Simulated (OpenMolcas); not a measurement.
# Re⁵⁺ among point charges: CASSCF and CASPT2 levels and susceptibility, part 2 of 2

Aim: the splitting of the states of Re⁵⁺ in the field of 6 point charges, its lowest levels with spin-orbit coupling and its magnetic susceptibility.

OpenMolcas 26.06; ANO-RCC-VDZP, DKH2, active space 2 electrons in 5 orbitals (5d), orbitals: per spin and parity. Surroundings: 6 point charges of -0.65 e arranged as a trigonal antiprism (D3d), 1.77 Å from the ion, with a polar angle of 55.8° against the regular 54.74°. The steps go on from the part before.

## (6) CASPT2: IPEA 0.25, imaginary shift 0.1 (closed shells correlated: 5s 5p)

File a.inp:

```
>>> COPY JOB001 $Project.JobIph
&CASPT2
Multistate=10 1 2 3 4 5 6 7 8 9 10
NoMult
Frozen=14 16
IPEA=0.25
Imaginary=0.1
MaxIter=60
WThr=0.0 0.3 0.05
PrWF=0.5
NoMix
>>> COPY JOB002 $Project.JobIph
&CASPT2
Multistate=15 1 2 3 4 5 6 7 8 9 10 11 12 13 14 15
NoMult
Frozen=14 16
IPEA=0.25
Imaginary=0.1
MaxIter=60
WThr=0.0 0.3 0.05
PrWF=0.5
NoMix
```

Command:

```bash
$ OMP_NUM_THREADS=1 MOLCAS_MEM=1689 MOLCAS_PROJECT=a pymolcas a.inp > a.log
```

Standard output:

```text
Orbital specifications:
      -----------------------

      Symmetry species                           1   2
                                                ag  au
      Frozen orbitals                           14  16
      Inactive orbitals                          1   3
      Active orbitals                            5   0
      Secondary orbitals                        16  13
      Deleted orbitals                           0   0
      Number of basis functions                 36  32
Type of calculation                        SS-CASPT2
      Fock operator                              state-specific
      IPEA shift                                 0.25
      Real shift                                 0.00
      Imaginary shift                            0.10
      The input orbitals will be transformed to quasi-canonical
Reference energy:      -16677.2642662470
      E2 (Non-variational):      -0.1598741627
      Shift correction:          -0.0000483019
      E2 (Variational):          -0.1599224646
      Total energy:          -16677.4241887116
      Residual norm:              0.0000002118
      Reference weight:           0.97419
      Contributions to the CASPT2 correlation energy
      Active & Virtual Only:         -0.0024172519
      One Inactive Excited:          -0.0544585350
      Two Inactive Excited:          -0.1029983758
Reference energy:      -16677.2642662434
      E2 (Non-variational):      -0.1596096929
      Shift correction:          -0.0000480148
      E2 (Variational):          -0.1596577076
      Total energy:          -16677.4239239510
      Residual norm:              0.0000002118
      Reference weight:           0.97428
      Contributions to the CASPT2 correlation energy
      Active & Virtual Only:         -0.0024229233
      One Inactive Excited:          -0.0541895548
      Two Inactive Excited:          -0.1029972147
::    CASPT2 Root  1     Total energy: -16677.42418871
::    CASPT2 Root  2     Total energy: -16677.42392395
::    CASPT2 Root  3     Total energy: -16677.42348712
::    CASPT2 Root  4     Total energy: -16677.39966480
::    CASPT2 Root  5     Total energy: -16677.39987650
::    CASPT2 Root  6     Total energy: -16677.39868373
::    CASPT2 Root  7     Total energy: -16677.36865177
::    CASPT2 Root  8     Total energy: -16677.35230291
::    CASPT2 Root  9     Total energy: -16677.35209049
::    CASPT2 Root 10     Total energy: -16677.34816914
Orbital specifications:
      -----------------------

      Symmetry species                           1   2
                                                ag  au
      Frozen orbitals                           14  16
      Inactive orbitals                          1   3
      Active orbitals                            5   0
      Secondary orbitals                        16  13
      Deleted orbitals                           0   0
      Number of basis functions                 36  32
Type of calculation                        SS-CASPT2
      Fock operator                              state-specific
      IPEA shift                                 0.25
      Real shift                                 0.00
      Imaginary shift                            0.10
      The input orbitals will be transformed to quasi-canonical
Reference energy:      -16677.2073901972
      E2 (Non-variational):      -0.1679107830
      Shift correction:          -0.0001492912
      E2 (Variational):          -0.1680600741
      Total energy:          -16677.3754502713
      Residual norm:              0.0000006554
      Reference weight:           0.96831
      Contributions to the CASPT2 correlation energy
      Active & Virtual Only:         -0.0080250607
      One Inactive Excited:          -0.0534227470
      Two Inactive Excited:          -0.1064629753
Reference energy:      -16677.2073901963
      E2 (Non-variational):      -0.1678871705
      Shift correction:          -0.0001615706
      E2 (Variational):          -0.1680487411
      Total energy:          -16677.3754389374
      Residual norm:              0.0000007376
      Reference weight:           0.96808
      Contributions to the CASPT2 correlation energy
      Active & Virtual Only:         -0.0080686818
      One Inactive Excited:          -0.0533977580
      Two Inactive Excited:          -0.1064207306
::    CASPT2 Root  1     Total energy: -16677.37545027
::    CASPT2 Root  2     Total energy: -16677.37543894
::    CASPT2 Root  3     Total energy: -16677.37431181
::    CASPT2 Root  4     Total energy: -16677.37085420
::    CASPT2 Root  5     Total energy: -16677.37074461
::    CASPT2 Root  6     Total energy: -16677.33713693
::    CASPT2 Root  7     Total energy: -16677.33580189
::    CASPT2 Root  8     Total energy: -16677.33587705
::    CASPT2 Root  9     Total energy: -16677.32874292
::    CASPT2 Root 10     Total energy: -16677.32566473
::    CASPT2 Root 11     Total energy: -16677.32573807
::    CASPT2 Root 12     Total energy: -16677.32460758
::    CASPT2 Root 13     Total energy: -16677.30707470
::    CASPT2 Root 14     Total energy: -16677.30699652
::    CASPT2 Root 15     Total energy: -16677.21780942
```

Time for this run: 3.1 s (1 thread of Arm Neoverse V1, shared host).

SS-CASPT2: lowest energy less the reference's lowest, -0.1598 hartree; reference weights 0.967 to 0.974.

States without spin-orbit coupling:

```tsv
state	degeneracy	E (cm-1)	free-ion L (%)
3E	2	0	F (97)
3A2	1	125	F (98)
3E	2	5330	F (100)
3A1	1	5569	F (100)
1E	2	10669	D (81)
1A1	1	10918	D (76)
1E	2	11689	D (66)
3A2	1	12160	F (99)
3E	2	15771	P (97)
3A2	1	16655	P (98)
1A1	1	19077	G (76)
1E	2	19361	G (82)
1A1	1	20919	G (93)
1E	2	21586	G (99)
1A2	1	21826	G (100)
1E	2	25683	G (66)
1A1	1	45266	S (93)
```

With spin-orbit coupling:

```csv
E (cm-1),Degeneracy,Label,2S+1,g
0,2,E,3,0.00 0.00 0.06
1000,1,A1,3,
1100,2,E,3,0.00 0.00 1.90
9250,1,A2,3,
9410,2,E,3,0.00 0.00 2.04
11160,2,E,3,0.00 0.00 1.42
11340,1,A1,3,
12400,1,A2,3,
13230,1,A1,3,
17180,2,E,3,0.00 0.00 0.29
17440,1,A2,3,
17890,2,E,3,0.00 0.00 0.67
18820,1,A1,3,
18820,2,E,3,0.00 0.00 1.18
19460,2,E,1,0.00 0.00 0.51
19500,1,A1,1,
22000,2,E,3,0.00 0.00 5.41
22040,1,A1,3,
22900,1,A2,3,
23340,2,E,3,0.00 0.00 2.95
29530,1,A1,3,
29700,2,E,3,0.00 0.00 1.67
30330,2,E,3,0.00 0.00 3.31
31630,1,A1,1,
```

Powder χT (cm³ K/mol): 0.00 at 2 K, 0.00 at 5 K, 0.00 at 10 K, 0.01 at 20 K, 0.02 at 50 K, 0.03 at 100 K, 0.05 at 150 K, 0.06 at 200 K, 0.08 at 250 K, 0.10 at 300 K.

## (7) The methods side by side

A. CASSCF
B. SS-CASPT2, IPEA 0.25, imaginary shift 0.1 (closed shells correlated: 5s 5p)

```tsv
method	ground state	first state of that spin (cm-1)	first gap with spin-orbit (cm-1)	χT at 300 K
A	3E	3A2 37.46	1035.6	0.09
B	3E	3A2 124.9	1002.5	0.10
```

## (8) Results

The summary covers parts 1 to 2.

```
                                            quantity                                                                        value
                                              method  SS-CASPT2, IPEA 0.25, imaginary shift 0.1 (closed shells correlated: 5s 5p)
                              spin-free ground state                                               3E, 2-fold in its orbital part
first state of the same spin within the active space                                                              3A2 at 125 cm⁻¹
                                        lowest level                                               2-fold E, g = 0.00, 0.00, 0.06
                                          next level                                                                  1002.5 cm⁻¹
                                         χT at 300 K                                                               0.10 cm³ K/mol
                           effective moment at 300 K                                                                      0.88 μB
```

Cost by method:

```tsv
method	time of its own steps	time with the reference
A. CASSCF	6.1 s	6.1 s
B. SS-CASPT2, IPEA 0.25, imaginary shift 0.1, +5s 5p	3.1 s	9.2 s
```

Times are of one thread on a shared host.

In words: The spin-free ground state (3E) comes to 97 % from free-ion F terms and keeps the highest spin of the shell. χT at 300 K is 0.10, against 1.00 cm³ K/mol for the spin alone, so spin-orbit coupling lowers it. CASPT2 does not keep the components of a term degenerate, and the means are used. The field of point charges can differ much from that of real complexes. Point charges carry no covalency, so the field is a model and not that of real ligands.
